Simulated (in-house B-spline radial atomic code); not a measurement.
**Bh⁴¹⁺: binding energies from hole states**

Wanted: ΔSCF binding energies of Bh⁴¹⁺.

The numbers are computed with in-house B-spline radial atomic code version 1 (Dirac-Hartree-Fock, average of configuration, Fermi nucleus, basis-set limit), except any that are marked as measured or tabulated.

### Step 1. What is computed

- element: bohrium (Z = 107)
- charge: +41
- electrons: 66
- configuration: [Kr] 4d10 4f14 5s2 5p4
- Hamiltonian: Dirac-Coulomb
- nucleus: Fermi, rms radius 5.973 fm

The outer shells:

[Kr] 4d10 4f14 5s2 5p4
```
[Kr] core
4d [↑↓][↑↓][↑↓][↑↓][↑↓]
4f [↑↓][↑↓][↑↓][↑↓][↑↓][↑↓][↑↓]
5s [↑↓]
5p [↑↓][↑ ][↑ ]
```

The boxes draw the filling by Hund's rule, which heavy ions in jj coupling don't follow; these runs average over all states of the configuration.

The configuration is taken from the isoelectronic series, and need not be the lowest at this charge.

Input settings:

```ini
Z = 107
electrons = 66.0
configuration = [Kr] 4d10 4f14 5s2 5p4
hamiltonian = dirac
method = hf
spin_polarised = False
nucleus = fermi
rms_radius = 5.973322202599964
mass_number = 270
atomic_mass = 270.133366
speed_of_light = 137.035999084
```

From the earlier run of the reference: total energy -40909.420779 hartree. Levels, eight at most:

```
orbital  occupation  energy (eV)  <r> (bohr)
  4p3/2           4     -3147.61      0.2810
  4d3/2           4     -2792.67      0.2721
  4d5/2           6     -2691.46      0.2826
  4f5/2           6     -2232.20      0.2606
  4f7/2           8     -2202.80      0.2654
  5s1/2           2     -1906.84      0.4662
  5p1/2     1.33333     -1800.68      0.4705
  5p3/2     2.66667     -1603.64      0.5271
```

### Step 2. The 3p3/2 hole

In configurations, a minus sign after the shell means j = l − 1/2 and a plus sign j = l + 1/2; the count of electrons follows.

The settings differ from step 1 so:

```diff
@@ -1,4 +1,4 @@
 Z = 107
-electrons = 66.0
-configuration = [Kr] 4d10 4f14 5s2 5p4
+electrons = 65.0
+configuration = 1s2 2s2 2p6 3s2 3p-2 3p+3 3d10 4s2 4p6 4d10 4f14 5s2 5p4
 hamiltonian = dirac
```

Main fields of the result record, rounded:

```text
status: converged
iterations: 9
energy [hartree]: {"total": -40615.0018975, "kinetic": 55578.7888616, "nuclear": -106357.095831, "coulomb": 10706.4082948, "exact_exchange": -543.103222633}
breit [hartree]: {"gaunt": 72.53317, "retardation": -7.351969, "frequency_dependence": -1.973745}
qed [hartree]: {"self_energy": 68.11553, "uehling": -22.22317, "wichmann_kroll": 1.364049}
recoil [hartree]: 0.04294581
total_with_corrections [hartree]: -40504.4950858
orbitals [hartree, bohr; first row names the columns]:
  - ["name", "occ", "eps", "<r>"]
  - ["1s1/2", 2.0, -6318.8286, 0.010696]
  - ["2s1/2", 2.0, -1312.5974, 0.043901]
  - ["2p1/2", 2.0, -1275.181, 0.034574]
  - ["2p3/2", 4.0, -965.85367, 0.047059]
  - ["3s1/2", 2.0, -392.44622, 0.11521]
  - ["3p1/2", 2.0, -375.47717, 0.10706]
  - ["3p3/2", 3.0, -300.40996, 0.12922]
  - ["3d3/2", 4.0, -273.97497, 0.11024]
  - ["3d5/2", 6.0, -260.20184, 0.11633]
  - ["4s1/2", 2.0, -149.25701, 0.24515]
  - ["4p1/2", 2.0, -140.91647, 0.24112]
  - ["4p3/2", 4.0, -118.93876, 0.27866]
  - ["4d3/2", 4.0, -106.05547, 0.26951]
  - ["4d5/2", 6.0, -102.2341, 0.27984]
  - ["4f5/2", 6.0, -85.551666, 0.25675]
  - ["4f7/2", 8.0, -84.382692, 0.26166]
  - ["5s1/2", 2.0, -72.377306, 0.46168]
  - ["5p1/2", 1.3333, -68.475987, 0.46536]
  - ["5p3/2", 2.6667, -61.021725, 0.52119]
sum_r [bohr^k]: {"-1": 994.5485, "1": 13.74943, "2": 4.470789}
energy_minus_base [hartree]: 294.418881
energy_minus_base_with_corrections [hartree]: 293.63731
```

Run time: 0.8 s. Hardware: 1 thread, shared host.

energy_minus_base is the energy less that of the reference run.

### Step 3. The 3d3/2 hole

The settings differ from step 2 so:

```diff
@@ -2,3 +2,3 @@
 electrons = 65.0
-configuration = 1s2 2s2 2p6 3s2 3p-2 3p+3 3d10 4s2 4p6 4d10 4f14 5s2 5p4
+configuration = 1s2 2s2 2p6 3s2 3p6 3d-3 3d+6 4s2 4p6 4d10 4f14 5s2 5p4
 hamiltonian = dirac
```

Result record:

```text
status: converged
iterations: 9
energy [hartree]: {"total": -40641.9229357, "kinetic": 55611.1661454, "nuclear": -106398.819145, "coulomb": 10689.6245224, "exact_exchange": -543.894458442}
breit [hartree]: {"gaunt": 72.72311, "retardation": -7.417021, "frequency_dependence": -2.076137}
qed [hartree]: {"self_energy": 68.28742, "uehling": -22.22501, "wichmann_kroll": 1.364366}
recoil [hartree]: 0.0433072
total_with_corrections [hartree]: -40531.2228928
orbitals [hartree, bohr; first row names the columns]:
  - ["name", "occ", "eps", "<r>"]
  - ["1s1/2", 2.0, -6318.7368, 0.010697]
  - ["2s1/2", 2.0, -1313.4097, 0.043902]
  - ["2p1/2", 2.0, -1275.5513, 0.034574]
  - ["2p3/2", 4.0, -966.89256, 0.047026]
  - ["3s1/2", 2.0, -393.30994, 0.11515]
  - ["3p1/2", 2.0, -375.51707, 0.10702]
  - ["3p3/2", 4.0, -300.75475, 0.12883]
  - ["3d3/2", 3.0, -274.52195, 0.11061]
  - ["3d5/2", 6.0, -261.03504, 0.11619]
  - ["4s1/2", 2.0, -149.36213, 0.24499]
  - ["4p1/2", 2.0, -140.96183, 0.24102]
  - ["4p3/2", 4.0, -119.06939, 0.27875]
  - ["4d3/2", 4.0, -106.05423, 0.26902]
  - ["4d5/2", 6.0, -102.33792, 0.27954]
  - ["4f5/2", 6.0, -85.482527, 0.2569]
  - ["4f7/2", 8.0, -84.468619, 0.26124]
  - ["5s1/2", 2.0, -72.407448, 0.46151]
  - ["5p1/2", 1.3333, -68.492458, 0.46523]
  - ["5p3/2", 2.6667, -61.059638, 0.52079]
sum_r [bohr^k]: {"-1": 994.9384, "1": 13.75881, "2": 4.470241}
energy_minus_base [hartree]: 267.497843
energy_minus_base_with_corrections [hartree]: 266.909503
```

It took 0.81 s on 1 thread, shared host.

### Step 4. The 3d5/2 hole

The settings differ from step 3 so:

```diff
@@ -2,3 +2,3 @@
 electrons = 65.0
-configuration = 1s2 2s2 2p6 3s2 3p6 3d-3 3d+6 4s2 4p6 4d10 4f14 5s2 5p4
+configuration = 1s2 2s2 2p6 3s2 3p6 3d-4 3d+5 4s2 4p6 4d10 4f14 5s2 5p4
 hamiltonian = dirac
```

Result record:

```text
status: converged
iterations: 9
energy [hartree]: {"total": -40655.2979739, "kinetic": 55652.3188585, "nuclear": -106461.237718, "coulomb": 10697.9518921, "exact_exchange": -544.331006742}
breit [hartree]: {"gaunt": 72.91795, "retardation": -7.420394, "frequency_dependence": -2.066403}
qed [hartree]: {"self_energy": 68.25595, "uehling": -22.22367, "wichmann_kroll": 1.36429}
recoil [hartree]: 0.04326683
total_with_corrections [hartree]: -40544.4269815
orbitals [hartree, bohr; first row names the columns]:
  - ["name", "occ", "eps", "<r>"]
  - ["1s1/2", 2.0, -6318.1415, 0.010697]
  - ["2s1/2", 2.0, -1312.9424, 0.043906]
  - ["2p1/2", 2.0, -1275.2841, 0.034588]
  - ["2p3/2", 4.0, -966.25034, 0.047025]
  - ["3s1/2", 2.0, -393.1594, 0.11517]
  - ["3p1/2", 2.0, -375.91997, 0.10703]
  - ["3p3/2", 4.0, -300.40934, 0.1289]
  - ["3d3/2", 4.0, -274.46328, 0.11015]
  - ["3d5/2", 5.0, -260.8144, 0.11676]
  - ["4s1/2", 2.0, -149.3334, 0.24504]
  - ["4p1/2", 2.0, -140.97601, 0.24101]
  - ["4p3/2", 4.0, -119.02869, 0.27883]
  - ["4d3/2", 4.0, -106.12279, 0.26934]
  - ["4d5/2", 6.0, -102.25495, 0.27928]
  - ["4f5/2", 6.0, -85.593507, 0.25652]
  - ["4f7/2", 8.0, -84.373859, 0.26163]
  - ["5s1/2", 2.0, -72.398555, 0.46156]
  - ["5p1/2", 1.3333, -68.493017, 0.46524]
  - ["5p3/2", 2.6667, -61.046635, 0.52089]
sum_r [bohr^k]: {"-1": 995.5217, "1": 13.75595, "2": 4.470669}
energy_minus_base [hartree]: 254.122805
energy_minus_base_with_corrections [hartree]: 253.705415
```

Run time: 0.84 s. Hardware: 1 thread, shared host.

### Step 5. The 4s hole

The settings differ from step 4 so:

```diff
@@ -2,3 +2,3 @@
 electrons = 65.0
-configuration = 1s2 2s2 2p6 3s2 3p6 3d-4 3d+5 4s2 4p6 4d10 4f14 5s2 5p4
+configuration = 1s2 2s2 2p6 3s2 3p6 3d10 4s1 4p6 4d10 4f14 5s2 5p4
 hamiltonian = dirac
```

Result record:

```text
status: converged
iterations: 9
energy [hartree]: {"total": -40763.9814391, "kinetic": 55663.9305562, "nuclear": -106667.489182, "coulomb": 10787.6149799, "exact_exchange": -548.037792893}
breit [hartree]: {"gaunt": 73.14428, "retardation": -7.462438, "frequency_dependence": -2.077903}
qed [hartree]: {"self_energy": 67.93639, "uehling": -22.10588, "wichmann_kroll": 1.357649}
recoil [hartree]: 0.04279384
total_with_corrections [hartree]: -40653.1465506
orbitals [hartree, bohr; first row names the columns]:
  - ["name", "occ", "eps", "<r>"]
  - ["1s1/2", 2.0, -6315.1455, 0.010697]
  - ["2s1/2", 2.0, -1309.5381, 0.043918]
  - ["2p1/2", 2.0, -1271.9023, 0.034589]
  - ["2p3/2", 4.0, -963.05727, 0.047047]
  - ["3s1/2", 2.0, -391.00768, 0.11549]
  - ["3p1/2", 2.0, -373.58157, 0.10727]
  - ["3p3/2", 4.0, -298.75604, 0.12921]
  - ["3d3/2", 4.0, -272.08098, 0.11055]
  - ["3d5/2", 6.0, -258.62226, 0.11669]
  - ["4s1/2", 1.0, -148.85857, 0.24649]
  - ["4p1/2", 2.0, -140.04867, 0.24196]
  - ["4p3/2", 4.0, -118.33483, 0.28004]
  - ["4d3/2", 4.0, -105.52026, 0.27072]
  - ["4d5/2", 6.0, -101.75323, 0.28104]
  - ["4f5/2", 6.0, -85.059936, 0.25848]
  - ["4f7/2", 8.0, -83.958111, 0.26322]
  - ["5s1/2", 2.0, -72.179556, 0.46218]
  - ["5p1/2", 1.3333, -68.315991, 0.46636]
  - ["5p3/2", 2.6667, -60.890984, 0.52204]
sum_r [bohr^k]: {"-1": 997.4461, "1": 13.68589, "2": 4.455134}
energy_minus_base [hartree]: 145.43934
energy_minus_base_with_corrections [hartree]: 144.985846
```

Run time: 0.94 s. Hardware: 1 thread, shared host.

### Step 6. The 4p1/2 hole

The settings differ from step 5 so:

```diff
@@ -2,3 +2,3 @@
 electrons = 65.0
-configuration = 1s2 2s2 2p6 3s2 3p6 3d10 4s1 4p6 4d10 4f14 5s2 5p4
+configuration = 1s2 2s2 2p6 3s2 3p6 3d10 4s2 4p-1 4p+4 4d10 4f14 5s2 5p4
 hamiltonian = dirac
```

Result record:

```text
status: converged
iterations: 9
energy [hartree]: {"total": -40772.4218755, "kinetic": 55675.9736963, "nuclear": -106684.163462, "coulomb": 10784.2835203, "exact_exchange": -548.515630185}
breit [hartree]: {"gaunt": 72.98942, "retardation": -7.454188, "frequency_dependence": -2.086951}
qed [hartree]: {"self_energy": 68.1753, "uehling": -22.18576, "wichmann_kroll": 1.361587}
recoil [hartree]: 0.04320335
total_with_corrections [hartree]: -40661.5792555
orbitals [hartree, bohr; first row names the columns]:
  - ["name", "occ", "eps", "<r>"]
  - ["1s1/2", 2.0, -6315.5364, 0.010696]
  - ["2s1/2", 2.0, -1309.7694, 0.043911]
  - ["2p1/2", 2.0, -1271.9466, 0.034592]
  - ["2p3/2", 4.0, -963.20952, 0.047045]
  - ["3s1/2", 2.0, -391.19349, 0.11538]
  - ["3p1/2", 2.0, -373.50766, 0.10737]
  - ["3p3/2", 4.0, -298.84222, 0.12921]
  - ["3d3/2", 4.0, -272.10842, 0.11053]
  - ["3d5/2", 6.0, -258.69184, 0.11668]
  - ["4s1/2", 2.0, -148.47694, 0.24586]
  - ["4p1/2", 1.0, -140.46053, 0.24322]
  - ["4p3/2", 4.0, -118.54562, 0.27981]
  - ["4d3/2", 4.0, -105.33555, 0.2709]
  - ["4d5/2", 6.0, -101.83636, 0.28091]
  - ["4f5/2", 6.0, -85.008551, 0.25846]
  - ["4f7/2", 8.0, -84.002315, 0.26315]
  - ["5s1/2", 2.0, -72.232369, 0.46251]
  - ["5p1/2", 1.3333, -68.268906, 0.46542]
  - ["5p3/2", 2.6667, -60.91431, 0.52194]
sum_r [bohr^k]: {"-1": 997.6044, "1": 13.68775, "2": 4.455206}
energy_minus_base [hartree]: 136.998903
energy_minus_base_with_corrections [hartree]: 136.553141
```

Run time: 1.1 s. Hardware: 1 thread, shared host.

Radial density 4πr²n(r) and radial functions P(r) = rR(r):

```
r (bohr)      4πr²n    4p3/2    5p3/2
 0.00109      60.18   0.0132   0.0079
 0.00161      88.55   0.0263   0.0157
 0.00237      122.7   0.0514   0.0307
 0.00351      157.9   0.0994   0.0593
 0.00519      181.5   0.1857   0.1108
 0.00767      181.6   0.3310   0.1974
  0.0113      162.8   0.5466   0.3253
  0.0168      159.3   0.8111   0.4810
  0.0248      195.1   0.9760   0.5736
  0.0366      211.7   0.7618   0.4338
  0.0541      175.7  -0.0815  -0.0818
  0.0801      199.2  -1.1599  -0.6988
   0.118      192.5  -1.0964  -0.5351
   0.175      138.9   0.7693   0.6561
   0.259      146.0   2.2153   0.9062
   0.382      62.43   1.4581  -0.8532
   0.565      18.60   0.3161  -1.6768
   0.836      1.395   0.0175  -0.5975
    1.24   0.005142   0.0002  -0.0405
    1.83  2.894e-07   0.0000  -0.0003
```

On the record's full grid the radial density has clear maxima near r = 0.0063, 0.037, 0.097, 0.21 bohr.

### Step 7. The 4p3/2 hole

The settings differ from step 6 so:

```diff
@@ -2,3 +2,3 @@
 electrons = 65.0
-configuration = 1s2 2s2 2p6 3s2 3p6 3d10 4s2 4p-1 4p+4 4d10 4f14 5s2 5p4
+configuration = 1s2 2s2 2p6 3s2 3p6 3d10 4s2 4p-2 4p+3 4d10 4f14 5s2 5p4
 hamiltonian = dirac
```

Result record:

```text
status: converged
iterations: 9
energy [hartree]: {"total": -40793.9128628, "kinetic": 55769.2814307, "nuclear": -106816.592807, "coulomb": 10803.0243887, "exact_exchange": -549.625875102}
breit [hartree]: {"gaunt": 73.1942, "retardation": -7.457129, "frequency_dependence": -2.043373}
qed [hartree]: {"self_energy": 68.20258, "uehling": -22.21498, "wichmann_kroll": 1.363695}
recoil [hartree]: 0.04290502
total_with_corrections [hartree]: -40682.8249618
orbitals [hartree, bohr; first row names the columns]:
  - ["name", "occ", "eps", "<r>"]
  - ["1s1/2", 2.0, -6314.6382, 0.010697]
  - ["2s1/2", 2.0, -1309.2485, 0.043914]
  - ["2p1/2", 2.0, -1271.54, 0.034589]
  - ["2p3/2", 4.0, -962.66921, 0.047052]
  - ["3s1/2", 2.0, -390.7964, 0.11542]
  - ["3p1/2", 2.0, -373.2846, 0.10728]
  - ["3p3/2", 4.0, -298.41714, 0.12937]
  - ["3d3/2", 4.0, -271.77166, 0.11058]
  - ["3d5/2", 6.0, -258.30105, 0.11671]
  - ["4s1/2", 2.0, -148.32009, 0.24587]
  - ["4p1/2", 2.0, -140.10069, 0.24203]
  - ["4p3/2", 3.0, -118.43655, 0.27852]
  - ["4d3/2", 4.0, -105.41659, 0.27091]
  - ["4d5/2", 6.0, -101.53324, 0.28127]
  - ["4f5/2", 6.0, -84.905132, 0.25886]
  - ["4f7/2", 8.0, -83.76985, 0.26359]
  - ["5s1/2", 2.0, -72.176808, 0.46292]
  - ["5p1/2", 1.3333, -68.278312, 0.46667]
  - ["5p3/2", 2.6667, -60.848483, 0.52394]
sum_r [bohr^k]: {"-1": 998.8426, "1": 13.66179, "2": 4.441314}
energy_minus_base [hartree]: 115.507916
energy_minus_base_with_corrections [hartree]: 115.307434
```

Run time: 0.83 s. Hardware: 1 thread, shared host.

### Step 8. What the holes cost

| hole | ΔSCF (eV) | with Breit, QED, recoil (eV) | −ε of the parent (eV) | −ε less ΔSCF (eV) |
| --- | --- | --- | --- | --- |
| 3p3/2 | 8011.55 | 7990.28 | 8031.94 | 20.40 |
| 3d3/2 | 7278.99 | 7262.98 | 7303.28 | 24.29 |
| 3d5/2 | 6915.03 | 6903.68 | 6937.81 | 22.78 |
| 4s | 3957.61 | 3945.27 | 3963.57 | 5.96 |
| 4p1/2 | 3727.93 | 3715.80 | 3734.21 | 6.28 |
| 4p3/2 | 3143.13 | 3137.68 | 3147.61 | 4.48 |

**Reading.** Every ΔSCF value lies below −ε, since the other electrons relax into the hole: by 20.4 eV for 3p3/2 and 4.48 eV for 4p3/2. The spin-orbit splitting of the 3d hole is 359.30 eV with those corrections. Two partly filled shells share a symmetry and can mix in the average, which may lower the energy, in these hole states: 3p3/2; 4p1/2; 4p3/2. Values are for the free ion, measured from the vacuum level.
